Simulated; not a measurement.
# Si30C32Al: the cost of one run

All numbers are computed with an electronic-structure code (PAW, plane waves).

## 1. The system as built

63 atoms (30 Si, 32 C, 1 Al); a = 8.714 Å, b = 8.714 Å, c = 8.714 Å, α = 90.00°, β = 90.00°, γ = 90.00°. All atoms were shaken off their sites by about 0.02 Å along each axis; atoms next to an added one may be pushed further to make room. Defect site 1: (0.500, 0.500, 0.500). Defect site 2: (0.250, 0.250, 0.500). Starting moments add up to 1 μB.

Plan of the steps: (2) PBEsol relaxation at the single k point (¼, ¼, ¼), on 1 × NVIDIA H100 80GB HBM3 with 4 threads of AMD EPYC 7R13; (3) HSE06 single point at the single k point (¼, ¼, ¼), on 1 × NVIDIA H100 80GB HBM3 with 4 threads of AMD EPYC 7R13; (4) PBEsol band at the single k point (¼, ¼, ¼), on 1 × NVIDIA H100 80GB HBM3 with 4 threads of AMD EPYC 7R13; (5) HSE06 single point at the single k point (¼, ¼, ¼), on 1 × NVIDIA H100 80GB HBM3 with 4 threads of AMD EPYC 7R13.

## 2. Relaxation of the positions (PBEsol)

in.yaml reads:

```yaml
crystal:
  lattice:
    - [8.713706, 0.000000, 0.000000]
    - [0.000000, 8.713706, 0.000000]
    - [0.000000, 0.000000, 8.713706]
  atoms:
    - { symbol: Si, position: [0.001009, 0.999517, 0.000885] }
    - { symbol: Si, position: [0.000347, 0.998656, 0.498523] }
    - { symbol: Si, position: [0.000551, 0.494177, 0.000711] }
    - { symbol: Si, position: [0.998017, 0.498324, 0.500326] }
    - { symbol: Si, position: [0.501251, 0.998241, 0.998834] }
    - { symbol: Si, position: [0.498400, 0.999065, 0.497273] }
    - { symbol: Si, position: [0.500846, 0.500600, 0.998874] }
    - { symbol: Si, position: [0.250004, 0.249491, 0.001607] }
    - { symbol: Si, position: [0.250652, 0.750664, 0.997147] }
    - { symbol: Si, position: [0.250093, 0.748093, 0.498677] }
    - { symbol: Si, position: [0.751944, 0.250601, 0.997771] }
    - { symbol: Si, position: [0.747845, 0.249396, 0.500547] }
    - { symbol: Si, position: [0.751393, 0.749628, 0.997714] }
    - { symbol: Si, position: [0.745465, 0.749819, 0.494396] }
    - { symbol: Si, position: [0.248117, 0.993052, 0.248498] }
    - { symbol: Si, position: [0.252036, 0.996851, 0.750436] }
    - { symbol: Si, position: [0.250101, 0.503062, 0.252161] }
    - { symbol: Si, position: [0.249242, 0.501370, 0.748631] }
    - { symbol: Si, position: [0.751288, 0.998941, 0.246217] }
    - { symbol: Si, position: [0.750379, 0.998532, 0.752745] }
    - { symbol: Si, position: [0.753736, 0.497618, 0.247549] }
    - { symbol: Si, position: [0.748579, 0.500456, 0.745140] }
    - { symbol: Si, position: [0.996885, 0.250527, 0.252878] }
    - { symbol: Si, position: [0.004267, 0.250210, 0.751841] }
    - { symbol: Si, position: [0.999654, 0.749983, 0.252201] }
    - { symbol: Si, position: [0.997163, 0.751225, 0.749277] }
    - { symbol: Si, position: [0.497509, 0.252786, 0.249848] }
    - { symbol: Si, position: [0.502583, 0.251935, 0.745109] }
    - { symbol: Si, position: [0.501478, 0.751592, 0.251654] }
    - { symbol: Si, position: [0.498962, 0.748510, 0.750082] }
    - { symbol: C, position: [0.124559, 0.128755, 0.125207] }
    - { symbol: C, position: [0.122887, 0.123612, 0.624932], spin: 0.125 }
    - { symbol: C, position: [0.121552, 0.624849, 0.124034] }
    - { symbol: C, position: [0.126348, 0.625928, 0.623300] }
    - { symbol: C, position: [0.624896, 0.127811, 0.123850] }
    - { symbol: C, position: [0.626521, 0.125977, 0.626691] }
    - { symbol: C, position: [0.624120, 0.626474, 0.127983] }
    - { symbol: C, position: [0.623673, 0.623837, 0.625105], spin: 0.125 }
    - { symbol: C, position: [0.374184, 0.376333, 0.127945] }
    - { symbol: C, position: [0.374803, 0.372987, 0.625789], spin: 0.125 }
    - { symbol: C, position: [0.376768, 0.877312, 0.124277] }
    - { symbol: C, position: [0.375709, 0.876141, 0.622687] }
    - { symbol: C, position: [0.870016, 0.378397, 0.122124] }
    - { symbol: C, position: [0.876631, 0.374942, 0.624975] }
    - { symbol: C, position: [0.878820, 0.873883, 0.130516] }
    - { symbol: C, position: [0.876511, 0.872421, 0.626011] }
    - { symbol: C, position: [0.380504, 0.129495, 0.374484], spin: 0.125 }
    - { symbol: C, position: [0.374900, 0.124603, 0.878207] }
    - { symbol: C, position: [0.376426, 0.624687, 0.373114], spin: 0.125 }
    - { symbol: C, position: [0.375980, 0.623298, 0.874133] }
    - { symbol: C, position: [0.883760, 0.126166, 0.369332] }
    - { symbol: C, position: [0.876645, 0.125192, 0.875753] }
    - { symbol: C, position: [0.869784, 0.621482, 0.376372] }
    - { symbol: C, position: [0.873220, 0.623243, 0.872240] }
    - { symbol: C, position: [0.126024, 0.379058, 0.373363], spin: 0.125 }
    - { symbol: C, position: [0.121956, 0.377536, 0.874177] }
    - { symbol: C, position: [0.124329, 0.877680, 0.372579] }
    - { symbol: C, position: [0.125658, 0.875811, 0.873999] }
    - { symbol: C, position: [0.622792, 0.369224, 0.372456], spin: 0.125 }
    - { symbol: C, position: [0.619234, 0.373983, 0.876707] }
    - { symbol: C, position: [0.626376, 0.875826, 0.376352] }
    - { symbol: C, position: [0.622369, 0.874001, 0.876548] }
    - { symbol: Al, position: [0.247246, 0.250268, 0.496928], spin: 0.125 }
  symmetry: { detect: false }
kpoints:
  mp_grid: { grid: [1, 1, 1], shift: [0.25, 0.25, 0.25] }
hamiltonian:
  xc: pbesol
magnetization:
  spin_polarized: true
scf:
  occupations: { method: fermi_dirac, width: 0.01 }
relax:
  f_tol: 0.03
  max_steps: 80
  escape_saddle: false
  adjacent_minimum: "off"
output:
  forces: true
  eigenvalues: true
  populations: true
```

Started as:

```
> dft run in.yaml --threads 4 --pin off --max-ram 42750MiB --runs-dir r --events-out ev --progress --plain --backend cuda --devices 0, --max-vram 37GiB
```

What time and memory should one allow on 1 × NVIDIA H100 80GB HBM3 with 4 threads of AMD EPYC 7R13, shared host?

About 8.6 s, with a peak of 1.4 GiB on the host.
